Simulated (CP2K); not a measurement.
**GFN0-xTB run of C2H6O2Si (SMILES C[Si]1(O)CO1)**

Wanted: energy and gradient of C2H6O2Si. 

Program for the calculation: CP2K 2026.2.

4 further runs of the same task are left out: 1 that didn't finish, 3 set aside as unsound or not needed.

## (1) The structure to begin with

C2H6O2Si has 11 atoms, charge 0, and is taken as a singlet. As SMILES, `C[Si]1(O)CO1`. The coordinates come from a GFN2-xTB relaxation. This is one conformer, not always the lowest.

Bond lengths: C1–Si2 1.878 Å, Si2–O3 1.622 Å, Si2–C4 1.844 Å, Si2–O5 1.648 Å, C4–O5 1.488 Å, C1–H6 1.084 Å, C1–H7 1.085 Å, C1–H8 1.084 Å, O3–H9 0.955 Å, C4–H10 1.082 Å, C4–H11 1.080 Å. Some angles: C1–Si2–O3 109.1°, C1–Si2–C4 124.2°, C1–Si2–O5 121.7°, O3–Si2–C4 122.5°, O3–Si2–O5 117.4°, C4–Si2–O5 50.1°, Si2–C4–O5 58.1°, Si2–O5–C4 71.8°, Si2–C1–H6 111.2°, Si2–C1–H7 110.4°.

## (2) Energy and gradient at GFN0-xTB

Contents of qs.inp:

```
&GLOBAL
  PROJECT qs
  RUN_TYPE ENERGY_FORCE
  PRINT_LEVEL MEDIUM
&END GLOBAL

&FORCE_EVAL
  METHOD QS
  &DFT
    &QS
      METHOD XTB
      EPS_DEFAULT 1.0E-10
      &XTB
        GFN_TYPE 0
        CHECK_ATOMIC_CHARGES F
      &END XTB
    &END QS
    &POISSON
      PERIODIC NONE
      POISSON_SOLVER ANALYTIC
    &END POISSON
    # self-consistent field
    &SCF
      SCF_GUESS MOPAC
      EPS_SCF 1.0E-06
      MAX_SCF 78
      ADDED_MOS 2
      &DIAGONALIZATION
        ALGORITHM STANDARD
      &END DIAGONALIZATION
      &MIXING
        METHOD DIRECT_P_MIXING
        ALPHA 0.4
      &END MIXING
      &SMEAR ON
        METHOD FERMI_DIRAC
        ELECTRONIC_TEMPERATURE [K] 300
      &END SMEAR
    &END SCF
    # extra output
    &PRINT
      &MOMENTS
        PERIODIC F
        REFERENCE COM
        MAX_MOMENT 1
      &END MOMENTS
      &MO ON
        ENERGIES T
        OCCUPATION_NUMBERS T
        NDIGITS 6
        &EACH
          QS_SCF 0
        &END EACH
        ADD_LAST NUMERIC
      &END MO
      &HIRSHFELD OFF
      &END HIRSHFELD
    &END PRINT
  &END DFT
  # atoms, cell and kinds
  &SUBSYS
    # box in angstrom
    &CELL
      ABC 14.6 13.2 14.1
      PERIODIC NONE
    &END CELL
    &COORD
      UNIT bohr
      C     -3.0220878    -1.1409221     0.0054046
      Si     0.2964035    -0.0175178     0.5718122
      O      1.3704672    -1.3099015     3.1356037
      C      2.3915051     1.2399816    -1.9133099
      O      1.1548683     2.9158474    -0.0230547
      H     -3.7151071    -0.5109819    -1.8170662
      H     -4.2792281    -0.4137933     1.4536907
      H     -3.1121900    -3.1864184     0.0654979
      H      2.7435233    -0.5601526     4.0365873
      H      4.4245859     1.3060653    -1.7155501
      H      1.7472975     1.6778122    -3.7995967
    &END COORD
    &TOPOLOGY
      &CENTER_COORDINATES
      &END CENTER_COORDINATES
    &END TOPOLOGY
  &END SUBSYS
  &PRINT
    &FORCES ON
    &END FORCES
  &END PRINT
&END FORCE_EVAL
```

On the command line:

```bash
$ OMP_NUM_THREADS=1 cp2k.psmp -i qs.inp -o qs.out
```

What it wrote:

```text
CP2K| version string:                                       CP2K version 2026.2
 CP2K| Input file name                                                    qs.inp

 GLOBAL| Basis set file name                                           BASIS_SET
 GLOBAL| Potential file name                                           POTENTIAL
 GLOBAL| Coordinate file name                                      __STD_INPUT__
 GLOBAL| Method name                                                        CP2K
 GLOBAL| Project name                                                         qs
 GLOBAL| Run type                                                   ENERGY_FORCE
 GLOBAL| FFT library                                                       FFTW3
 GLOBAL| Diagonalization library                                       ScaLAPACK
 GLOBAL| Global print level                                               MEDIUM
 GLOBAL| Total number of message passing processes                             1
 GLOBAL| Number of threads for this process                                    1
 GLOBAL| CPU model name                                 Intel(R) Xeon(R) 6975P-C

 CELL| Volume [angstrom^3]:                                          2717.352000
 CELL| Vector a [angstrom]:      14.600     0.000     0.000   |a| =    14.600000
 CELL| Vector b [angstrom]:       0.000    13.200     0.000   |b| =    13.200000
 CELL| Vector c [angstrom]:       0.000     0.000    14.100   |c| =    14.100000
 CELL| Angle (b,c), alpha [degree]:                                    90.000000
 CELL| Angle (a,c), beta  [degree]:                                    90.000000
 CELL| Angle (a,b), gamma [degree]:                                    90.000000
 CELL| Numerically orthorhombic:                                             YES
 CELL| Periodicity                                                          NONE

 GENERATE|  Preliminary Number of Bonds generated:                             0
 GENERATE|  Achieved consistency in connectivity generation.

 xTB| Parameter file                                             xTB0_parameters
 xTB| Basis expansion STO-NG                                                   6
 xTB| Basis expansion STO-NG for Hydrogen                                      4
 xTB| Repulsive pair potential accuracy                               0.1000E-09
 xTB| Repulsive enhancement factor                                     -0.090000
 xTB| Halogen interaction potential                                            T
 xTB| Halogen interaction potential cutoff radius                         20.000
 xTB| Nonbonded interactions                                                   F
 xTB| vdW potential type:                                                  DFTD4
 xTB| D4 Dispersion: Parameter                                         dftd3.dat
 xTB| Huckel constants ks kp kd                        2.000     2.487     2.270
 xTB| Huckel constants ksp k2sh                                  2.243     1.124
 xTB| Mataga-Nishimoto exponent                                            2.000
 xTB| Repulsion potential exponent                                         1.500
 xTB| Coordination number scaling kcn(s) kcn(p) kc     0.006    -0.003    -0.005
 xTB| Electronegativity scaling                                            0.000
 xTB| Halogen potential scaling kxr kx2                          1.300     0.440
 xTB| SCC mixer:                                                       NONE
 xTB| tblite accuracy:                                                 1.000E+00
 xTB| tblite SCC mixer damping:                                            0.400
 xTB| tblite SCC mixer iterations:                                           250
 xTB| tblite SCC mixer memory:                                               250
 xTB| tblite SCC mixer solver:                                         GVD
 xTB| tblite SCC mixer omega0:                                         1.000E-02
 xTB| tblite SCC mixer min weight:                                     1.000E+00
 xTB| tblite SCC mixer max weight:                                     1.000E+05
 xTB| tblite SCC mixer weight factor:                                  1.000E-02

 vdW POTENTIAL|                                                   Pair Potential
 vdW POTENTIAL|          DFT-D4(Version 4.0)
 vdW POTENTIAL|          see
 vdW POTENTIAL|          E. Caldeweyher et al, PCCP 22: 8499 (2020)
 vdW POTENTIAL|          E. Caldeweyher et al, JCP 150: 154122 (2019)
 vdW POTENTIAL|          E. Caldeweyher et al, JCP 147: 034112 (2017)

 ATOMIC KIND INFORMATION

  1. Atomic kind: C                                     Number of atoms:       2

     Orbital Basis Set                                             Carbon_STO-6G

       Number of orbital shell sets:                                           2
       Number of orbital shells:                                               2
       Number of primitive Cartesian functions:                               12
       Number of Cartesian basis functions:                                    4
       Number of spherical basis functions:                                    4
       Norm type:                                                              2

     AE Potential information for                                         Carbon
       Gaussian exponent of the core charge distribution:               3.373250
       Electronic configuration (s p d ...):                       2   2   0   0

  2. Atomic kind: Si                                    Number of atoms:       1

     Orbital Basis Set                                            Silicon_STO-6G

       Number of orbital shell sets:                                           3
       Number of orbital shells:                                               3
       Number of primitive Cartesian functions:                               18
       Number of Cartesian basis functions:                                   10
       Number of spherical basis functions:                                    9
       Norm type:                                                              2

     AE Potential information for                                        Silicon
       Gaussian exponent of the core charge distribution:               1.623245
       Electronic configuration (s p d ...):                       2   2   0   0

  3. Atomic kind: O                                     Number of atoms:       2

     Orbital Basis Set                                             Oxygen_STO-6G

       Number of orbital shell sets:                                           2
       Number of orbital shells:                                               2
       Number of primitive Cartesian functions:                               12
       Number of Cartesian basis functions:                                    4
       Number of spherical basis functions:                                    4
       Norm type:                                                              2

     AE Potential information for                                         Oxygen
       Gaussian exponent of the core charge distribution:               3.753049
       Electronic configuration (s p d ...):                       2   4   0   0

  4. Atomic kind: H                                     Number of atoms:       6

     Orbital Basis Set                                           Hydrogen_STO-4G

       Number of orbital shell sets:                                           2
       Number of orbital shells:                                               2
       Number of primitive Cartesian functions:                               16
       Number of Cartesian basis functions:                                    2
       Number of spherical basis functions:                                    2
       Norm type:                                                              2

     AE Potential information for                                       Hydrogen
       Gaussian exponent of the core charge distribution:              12.500000
       Electronic configuration (s p d ...):                       1   0   0   0

 MOLECULE KIND INFORMATION

 All atoms are their own molecule, skipping detailed information

 TOTAL NUMBERS AND MAXIMUM NUMBERS

  Total number of            - Atomic kinds:                                   4
                             - Atoms:                                         11
                             - Shell sets:                                    23
                             - Shells:                                        23
                             - Primitive Cartesian functions:                162
                             - Cartesian basis functions:                     38
                             - Spherical basis functions:                     37

  Maximum angular momentum of the orbital basis functions:                     2

 MODULE QUICKSTEP: ATOMIC COORDINATES IN ANGSTROM

   Atom Kind Element         X             Y             Z       Z(eff)     Mass
      1    1 C     6      5.662320      6.067840      6.990155   4.0000  12.0107
      2    2 Si   14      7.418390      6.662320      7.289885   4.0000  28.0855
      3    3 O     8      7.986760      5.978420      8.646585   6.0000  15.9994
[... 7 lines of this table left out ...]
     11    4 H     1      8.186170      7.559450      4.976635   1.0000   1.0079

                        added MOs                                         2    0
                        --------------------------------------------------------
                        Smear method:                                FERMI_DIRAC
                        Electronic temperature [K]:                        300.0
                        Electronic temperature [a.u.]:                  9.50E-04
                        Accuracy threshold:                             1.00E-10
                        --------------------------------------------------------
                        No outer SCF

 PW_GRID| Information for grid number                                          1
 PW_GRID| Cutoff [a.u.]                                                      1.0
 PW_GRID| spherical cutoff:                                                   NO
 PW_GRID|   Bounds   1             -7       7                Points:          15
 PW_GRID|   Bounds   2             -6       5                Points:          12
 PW_GRID|   Bounds   3             -6       5                Points:          12
 PW_GRID| Volume element (a.u.^3)   8.490         Volume (a.u.^3)     18337.6005
 PW_GRID| Grid span                                                    FULLSPACE

 POISSON| Solver                                                        ANALYTIC
 POISSON| Periodicity                                                       NONE

 EEQ| Molecular solver time[s]                                             0.000

 Extrapolation method: initial_guess

 Number of electrons:                                                         30
 Number of occupied orbitals:                                                 15
 Number of molecular orbitals:                                                17

 Number of orbital functions:                                                 37
 Number of independent orbital functions:                                     37

 MO| EIGENVALUES AND OCCUPATION NUMBERS
 MO|
 MO|  Index      Eigenvalue [a.u.]        Eigenvalue [eV]             Occupation
 MO|      1              -0.696120             -18.942382               2.000000
 MO|      2              -0.669977             -18.230992               2.000000
 MO|      3              -0.622130             -16.929008               2.000000
[... 13 lines of this table left out ...]
 MO|     17              -0.186025              -5.062010               0.000000
 MO| Sum:                                                              30.000000
 MO| E(Fermi):           -0.260313 a.u.         -7.083488 eV
 MO| Band gap:            0.169756 a.u.          4.619304 eV

 Diagonalization                       Time:      0.00            -15.8093541829
  Core Hamiltonian energy:                                    -15.84421743195115
  Repulsive potential energy:                                   0.16907959958723
  SRB Correction energy:                                       -0.01246430574446
  Charge equilibration energy:                                 -0.13162373876637
  Dispersion energy:                                           -0.00259261172954
  Electronic entropic energy:                                  -0.00000000000000
  Fermi energy:                                                -0.26031340526666

  Total energy:                                               -15.80935418285983

 MULLIKEN POPULATION ANALYSIS

  # Atom   Element   Kind        Atomic population                    Net charge
       1     C          1                 4.071959                     -0.071959
       4     C          1                 4.044631                     -0.044631
       2     Si         2                 3.067073                      0.932927
[... 7 lines of this table left out ...]
      11     H          4                 1.038891                     -0.038891
 # Total charge                          30.000000                      0.000000

 TB_DIPOLE| Dipole type                                             non-periodic
 TB_DIPOLE| Ref. Point [Bohr]      14.15432181      12.88135670      13.66054874
 TB_DIPOLE| Moment [a.u.]          -0.25866301      -1.10599930       0.38557627
 TB_DIPOLE| Moment [Debye]         -0.65745574      -2.81116956       0.98003702
 TB_DIPOLE| Derivative [a.u.]       0.00000000       0.00000000       0.00000000

 MO| EIGENVALUES AND OCCUPATION NUMBERS
 MO|
 MO|  Index      Eigenvalue [a.u.]        Eigenvalue [eV]             Occupation
 MO|      1              -0.696120             -18.942382               2.000000
 MO|      2              -0.669977             -18.230992               2.000000
 MO|      3              -0.622130             -16.929008               2.000000
[... 13 lines of this table left out ...]
 MO|     17              -0.186025              -5.062010               0.000000
 MO| Sum:                                                              30.000000
 MO| E(Fermi):           -0.260313 a.u.         -7.083488 eV
 MO| Band gap:            0.169756 a.u.          4.619304 eV

 EEQ| Molecular solver time[s]                                             0.000
 EEQ| Molecular solver time[s]                                             0.000

 ENERGY| Total FORCE_EVAL ( QS ) energy [hartree]            -15.809354182859828

 FORCES| Atomic forces [hartree/bohr]
 FORCES|   Atom     x               y               z               |f|
 FORCES|      1  5.90565451E-03  2.50781509E-03 -3.10174661E-04   6.42355820E-03
 FORCES|      2  3.94058058E-03 -1.92139285E-03  8.36748270E-03   9.44641162E-03
 FORCES|      3 -6.97846468E-03 -6.73221448E-04 -6.71648212E-03   9.70893034E-03
[... 8 lines of this table left out ...]
 FORCES| Sum    -2.52944367E-16 -9.75781955E-18  5.81132364E-17
 FORCES| Total atomic force                                       2.59717570E-16

 MEMORY| Estimated peak process memory [MiB]                                 189

 -------------------------------------------------------------------------------
 ----                             MULTIGRID INFO                            ----
 -------------------------------------------------------------------------------
 total grid count     :          3422              cutoff [a.u.]            1.00

 -------------------------------------------------------------------------------
 -                                                                             -
 -                                T I M I N G                                  -
 -                                                                             -
 -------------------------------------------------------------------------------
 SUBROUTINE                       CALLS  ASD         SELF TIME        TOTAL TIME
                                MAXIMUM       AVERAGE  MAXIMUM  AVERAGE  MAXIMUM
 CP2K                                 1  1.0    0.005    0.005    0.023    0.023
 qs_forces                            1  2.0    0.000    0.000    0.009    0.009
 qs_init_subsys                       1  2.0    0.002    0.002    0.008    0.008
 qs_energies                          1  3.0    0.000    0.000    0.007    0.007
 build_gfn0_xtb_matrices              2  4.0    0.003    0.003    0.004    0.004
 parser_read_line                   645  3.0    0.000    0.000    0.003    0.003
 parser_read_line_low                 4  4.0    0.003    0.003    0.003    0.003
 qs_energies_init_hamiltonians        1  4.0    0.000    0.000    0.002    0.002
 do_nonscf                            1  4.0    0.000    0.000    0.002    0.002
 qs_scf_new_mos                       1  5.0    0.000    0.000    0.002    0.002
 qs_env_setup                         1  3.0    0.000    0.000    0.002    0.002
 cp_dbcsr_plus_fm_fm_t                2  6.5    0.000    0.000    0.002    0.002
 qs_env_rebuild_pw_env                3  3.7    0.000    0.000    0.002    0.002
 pw_env_rebuild                       1  5.0    0.000    0.000    0.001    0.001
 dbcsr_multiply_generic               2  7.5    0.000    0.000    0.001    0.001
 -------------------------------------------------------------------------------

 -------------------------------------------------------------------------------
```

Run time: 0.88 s. Hardware: 1 thread of Intel Xeon 6975P-C (Granite Rapids), shared host; peak memory 0.19 GiB.

## (3) Results

At GFN0-xTB:

| quantity | value |
| --- | --- |
| total energy | -15.80935 Eh |
| dipole moment (from atomic charges alone) | 3.05 D |
| HOMO energy | -10.81 eV |
| LUMO energy | -6.19 eV |
| HOMO–LUMO gap | 4.62 eV |
| dispersion energy | -6.81 kJ/mol |
| largest force on an atom | 1.052 eV/Å |

In words: The dipole comes from point charges on the atoms alone, without atomic dipoles, so it is partial. The largest force is 1.05 eV/Å: the shape isn't a stationary point for this species at this level.
